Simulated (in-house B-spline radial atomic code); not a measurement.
# Hs⁴³⁺: ionisation energy by several methods

Wanted: one ionisation energy, Hs⁴³⁺ to configuration [Kr] 4d10 4f14 5s2 5p2, up the ladder of functionals.

Program: in-house B-spline radial atomic code version 1. Level of theory: non-relativistic, several functionals, spin-polarised, exact exchange averaged over the configuration; spherical all-electron atom at the radial basis limit. These are calculated values, not measurements, unless marked.

**1. The atom as given**

```
element       : hassium (Z = 108)
charge        : +43
electrons     : 65
configuration : [Kr] 4d10 4f14 5s2 5p3
nucleus       : point
```

Outer shells as boxes (Hund's rule):

[Kr] 4d10 4f14 5s2 5p3
```
[Kr] core
4d [↑↓][↑↓][↑↓][↑↓][↑↓]
4f [↑↓][↑↓][↑↓][↑↓][↑↓][↑↓][↑↓]
5s [↑↓]
5p [↑ ][↑ ][↑ ]
```

Where spins are not typed, each open shell is filled with up spins first.

The configuration is taken from the isoelectronic series, and need not be the lowest at this charge.

**2. CAM-B3LYP**

Settings of the run:

```ini
Z = 108
electrons = 65.0
configuration = [Kr] 4d10 4f14 5s2 5p3
hamiltonian = nr
method = camb3lyp
spin_polarised = True
exact_exchange = averaged over the configuration
```

Launch:

```
$ python run_scf.py task.json out
```

The settings of every run stand in task.json; they run in order.

The program writes no log. Results of the run, from its result record (rounded, main fields):

```text
{
  "status": "converged",
  "scf [iteration, energy, orbital gradient]": [
    [1, -36266.3921801, 8.15],
    [2, -36547.1702563, 3.58],
    [3, -36586.2136414, 1.14],
    [4, -36590.787716, 0.384],
    [5, -36591.2368827, 0.138],
    [6, -36591.3143343, 0.00317],
    [7, -36591.3143623, 6.55e-05],
    [8, -36591.3143623, 3.13e-06],
    [9, -36591.3143623, 2.91e-08]
  ],
  "energy [hartree]": {"total": -36591.3143623, "kinetic": 36587.4639605, "nuclear": -82831.812999, "coulomb": 10155.2905579, "exact_exchange": -100.170751584, "xc": -402.085130066},
  "orbitals [hartree, bohr; first row names the columns]": [
    ["name", "occ", "eps", "<r>", "<r^2>", "<1/r>", "r_max", "density_at_nucleus", "spin_orbit_zeta"],
    ["1s up", 1.0, -5214.3683, 0.013986, 0.00026122, 107.43, 0.0092922, 396900.0, "-"],
    ["1s down", 1.0, -5214.3054, 0.013986, 0.00026122, 107.44, 0.0092921, 396910.0, "-"],
    ["2s up", 1.0, -983.02017, 0.058168, 0.0039604, 25.663, 0.050042, 45243.0, "-"],
    ["2s down", 1.0, -982.98815, 0.058167, 0.0039602, 25.664, 0.050042, 45243.0, "-"],
    ["2p up", 3.0, -957.72012, 0.048963, 0.0028959, 25.712, 0.038655, "-", 130.84],
    ["2p down", 3.0, -957.6661, 0.048964, 0.0028961, 25.711, 0.038657, "-", 130.83],
    ["3s up", 1.0, -302.82473, 0.14272, 0.023177, 10.281, 0.13372, 10850.0, "-"],
    ["3s down", 1.0, -302.78425, 0.14271, 0.023174, 10.281, 0.13373, 10849.0, "-"],
    ["3p up", 3.0, -290.06711, 0.13479, 0.020971, 10.254, 0.12486, "-", 30.765],
    ["3p down", 3.0, -290.01246, 0.1348, 0.020972, 10.253, 0.12487, "-", 30.757],
    ["3d up", 5.0, -266.33316, 0.11603, 0.015621, 10.219, 0.096636, "-", 5.2886],
    ["3d down", 5.0, -266.29169, 0.11603, 0.015621, 10.219, 0.096638, "-", 5.2886],
    ["4s up", 1.0, -121.82855, 0.29237, 0.095928, 4.8803, 0.2836, 3213.6, "-"],
    ["4s down", 1.0, -121.74462, 0.29223, 0.095816, 4.8812, 0.28364, 3213.4, "-"],
    ["4p up", 3.0, -115.57351, 0.289, 0.094361, 4.8181, 0.27886, "-", 8.881],
    ["4p down", 3.0, -115.47592, 0.28894, 0.094306, 4.8176, 0.27896, "-", 8.8758],
    ["4d up", 5.0, -103.88357, 0.27943, 0.08925, 4.6988, 0.26425, "-", 1.4352],
    ["4d down", 5.0, -103.80588, 0.27926, 0.089115, 4.701, 0.26429, "-", 1.4365],
    ["4f up", 7.0, -87.630577, 0.25631, 0.075095, 4.5283, 0.21607, "-", 0.34278],
    ["4f down", 7.0, -87.5677, 0.2561, 0.07494, 4.531, 0.21601, "-", 0.34322],
    ["5s up", 1.0, -64.108575, 0.52638, 0.30812, 2.6596, 0.5308, 1172.5, "-"],
    ["5s down", 1.0, -63.602473, 0.52651, 0.30838, 2.6596, 0.53023, 1172.6, "-"],
    ["5p up", 3.0, -61.106753, 0.53107, 0.31472, 2.6083, 0.53482, "-", 3.2014]
  ],
  "sum_r [bohr^k]": {"-1": 766.9612, "1": 14.03743, "2": 4.614673},
  "density_at_nucleus [bohr^-3]": 914771.1,
  "spin_density_at_nucleus [bohr^-3]": -4.297,
  "mass_velocity [hartree]": -11856.88,
  "darwin [hartree]": 8263.932,
  "radius_at_0.001 [bohr]": 1.191,
  "radius_enclosing_fraction [bohr]": {"0.5": 0.1891, "0.9": 0.4192, "0.99": 0.7109},
  "slater [hartree]": {
    "F0(5s up,5s up)": 1.6999,
    "F0(5s up,5s down)": 1.6997,
    "F0(5s up,5p up)": 1.6922,
    "G1(5s up,5p up)": 1.1671,
    "F0(5s down,5s down)": 1.6995,
    "F0(5s down,5p up)": 1.692,
    "F0(5p up,5p up)": 1.6849,
    "F2(5p up,5p up)": 0.90421
  },
  "ionisation_energy [hartree]": 61.6485658
}
```

Run time: 1.2 s. Hardware: 1 thread, shared host.

The run also solves the next ion with the same method; the record keeps the difference, ionisation_energy. radius_at_0.001 is where the density falls to 0.001 electrons per bohr³.

Radial density 4πr²n(r) and radial functions P(r) = rR(r):

```
r (bohr)      4πr²n  5s down    5p up
 0.00108      10.62   0.1164   0.0044
 0.00160      20.83   0.1626   0.0093
 0.00237      38.71   0.2204   0.0195
 0.00351      66.46   0.2847   0.0402
 0.00519      101.5   0.3398   0.0802
 0.00768      132.2   0.3529   0.1527
  0.0114      140.8   0.2694   0.2717
  0.0168      132.3   0.0412   0.4273
  0.0249      150.9  -0.3138   0.5562
  0.0368      199.1  -0.5667   0.4837
  0.0545      193.0  -0.3176   0.0182
  0.0807      185.5   0.4687  -0.6461
   0.119      201.0   0.7322  -0.6107
   0.177      143.2  -0.4446   0.5734
   0.262      151.8  -1.0081   0.9562
   0.387      59.50   0.7952  -0.7883
   0.573      17.47   1.6891  -1.6797
   0.849      1.668   0.5555  -0.5882
    1.26   0.006378   0.0327  -0.0379
    1.86  2.697e-07   0.0002  -0.0003
```

On the record's full grid the radial density has clear maxima near r = 0.011, 0.045, 0.098, 0.26 bohr.

X-ray form factor of the spherical density:

```
sinθ/λ (1/Å)  f (electrons)
           0         65.000
         0.1         64.662
         0.2         63.665
         0.3         62.068
         0.4         59.953
         0.6         54.608
         0.8         48.523
           1         42.450
         1.4         31.930
         1.8         24.160
         2.5         16.132
           4          9.908
           6          5.407
```

**3. B3LYP**

Settings: those of step 2 with these lines changed.

```diff
@@ -4,3 +4,3 @@
 hamiltonian = nr
-method = camb3lyp
+method = b3lyp
 spin_polarised = True
```

Main fields:

```text
{
  "status": "converged",
  "scf [iteration, energy, orbital gradient]": [
    [1, -36265.5683471, 8.15],
    [2, -36545.76762, 3.59],
    [3, -36585.3221924, 1.14],
    [4, -36589.9390869, 0.383],
    [5, -36590.387125, 0.139],
    [6, -36590.4659561, 0.0032],
    [7, -36590.465985, 6.27e-05],
    [8, -36590.465985, 2.86e-06],
    [9, -36590.465985, 3e-08]
  ],
  "energy [hartree]": {"total": -36590.465985, "kinetic": 36586.0957086, "nuclear": -82830.3407155, "coulomb": 10155.1795373, "exact_exchange": -99.5941535398, "xc": -401.806361881},
  "orbitals [hartree, bohr; first row names the columns]": [
    ["name", "occ", "eps", "<r>"],
    ["1s up", 1.0, -5214.3516, 0.013986],
    ["1s down", 1.0, -5214.2879, 0.013986],
    ["2s up", 1.0, -983.03459, 0.058169],
    ["2s down", 1.0, -983.00184, 0.058168],
    ["2p up", 3.0, -957.73443, 0.048964],
    ["2p down", 3.0, -957.67971, 0.048965],
    ["3s up", 1.0, -302.80104, 0.14272],
    ["3s down", 1.0, -302.75975, 0.14271],
    ["3p up", 3.0, -290.04108, 0.13479],
    ["3p down", 3.0, -289.98543, 0.1348],
    ["3d up", 5.0, -266.30052, 0.11603],
    ["3d down", 5.0, -266.25872, 0.11603],
    ["4s up", 1.0, -121.77834, 0.29237],
    ["4s down", 1.0, -121.69372, 0.29223],
    ["4p up", 3.0, -115.52128, 0.28899],
    ["4p down", 3.0, -115.42248, 0.28895],
    ["4d up", 5.0, -103.82641, 0.27943],
    ["4d down", 5.0, -103.74854, 0.27926],
    ["4f up", 7.0, -87.567683, 0.25631],
    ["4f down", 7.0, -87.50489, 0.2561],
    ["5s up", 1.0, -64.037705, 0.52638],
    ["5s down", 1.0, -63.527247, 0.52653],
    ["5p up", 3.0, -61.034099, 0.53108]
  ],
  "sum_r [bohr^k]": {"-1": 766.9476, "1": 14.03756, "2": 4.614734},
  "ionisation_energy [hartree]": 61.6517926
}
```

Run time: 0.42 s. Hardware: 1 thread, shared host.

**4. ωB97X**

Settings: those of step 3 with these lines changed.

```diff
@@ -4,3 +4,3 @@
 hamiltonian = nr
-method = b3lyp
+method = wb97x
 spin_polarised = True
```

Main fields:

```text
{
  "status": "converged",
  "scf [iteration, energy, orbital gradient]": [
    [1, -36266.414113, 8.15],
    [2, -36547.4416564, 3.58],
    [3, -36586.3104502, 1.15],
    [4, -36590.8659439, 0.394],
    [5, -36591.31529, 0.139],
    [6, -36591.3922093, 0.00303],
    [7, -36591.3922359, 9.36e-05],
    [8, -36591.392236, 5.87e-06],
    [9, -36591.392236, 1.67e-07]
  ],
  "energy [hartree]": {"total": -36591.392236, "kinetic": 36587.2508545, "nuclear": -82832.2501472, "coulomb": 10155.9612598, "exact_exchange": -87.7869098464, "xc": -414.567293273},
  "orbitals [hartree, bohr; first row names the columns]": [
    ["name", "occ", "eps", "<r>"],
    ["1s up", 1.0, -5213.2922, 0.013986],
    ["1s down", 1.0, -5213.233, 0.013986],
    ["2s up", 1.0, -982.64279, 0.058168],
    ["2s down", 1.0, -982.61178, 0.058167],
    ["2p up", 3.0, -957.32882, 0.048965],
    ["2p down", 3.0, -957.27563, 0.048966],
    ["3s up", 1.0, -302.67304, 0.14273],
    ["3s down", 1.0, -302.63392, 0.14272],
    ["3p up", 3.0, -289.91979, 0.1348],
    ["3p down", 3.0, -289.86742, 0.13481],
    ["3d up", 5.0, -266.21908, 0.11603],
    ["3d down", 5.0, -266.17797, 0.11603],
    ["4s up", 1.0, -121.7733, 0.29238],
    ["4s down", 1.0, -121.70352, 0.29226],
    ["4p up", 3.0, -115.5262, 0.289],
    ["4p down", 3.0, -115.44395, 0.28896],
    ["4d up", 5.0, -103.86087, 0.27941],
    ["4d down", 5.0, -103.79398, 0.27926],
    ["4f up", 7.0, -87.635645, 0.25627],
    ["4f down", 7.0, -87.579232, 0.25609],
    ["5s up", 1.0, -64.121212, 0.52591],
    ["5s down", 1.0, -63.628452, 0.52549],
    ["5p up", 3.0, -61.129446, 0.53043]
  ],
  "sum_r [bohr^k]": {"-1": 766.9653, "1": 14.03376, "2": 4.609944},
  "ionisation_energy [hartree]": 61.6356874
}
```

Run time: 1 s. Hardware: 1 thread, shared host.

**5. All methods side by side**

| method | rung | total energy (hartree) | ΔSCF (eV) | −ε highest (eV) |
| --- | --- | --- | --- | --- |
| B3LYP | global hybrid | -36590.4660 | 1677.63 | 1660.82 (5p up) |
| CAM-B3LYP | range-separated hybrid | -36591.3144 | 1677.54 | 1662.80 (5p up) |
| ωB97X | range-separated hybrid | -36591.3922 | 1677.19 | 1663.42 (5p up) |

What this shows: For the ionisation energy the methods span 0.44 eV, from ωB97X (1677.19 eV) to B3LYP (1677.63 eV), which is 0.026 % of the mean. No tabulated value is at hand. Relativistic terms that a run leaves out are large in so heavy an atom.

Cost against accuracy (CPU time on one thread of a shared host; * marks runs that also wrote radial tables):

| method | CPU time |
| --- | --- |
| B3LYP* | 0.42 s |
| ωB97X* | 1 s |
| CAM-B3LYP* | 1.2 s |
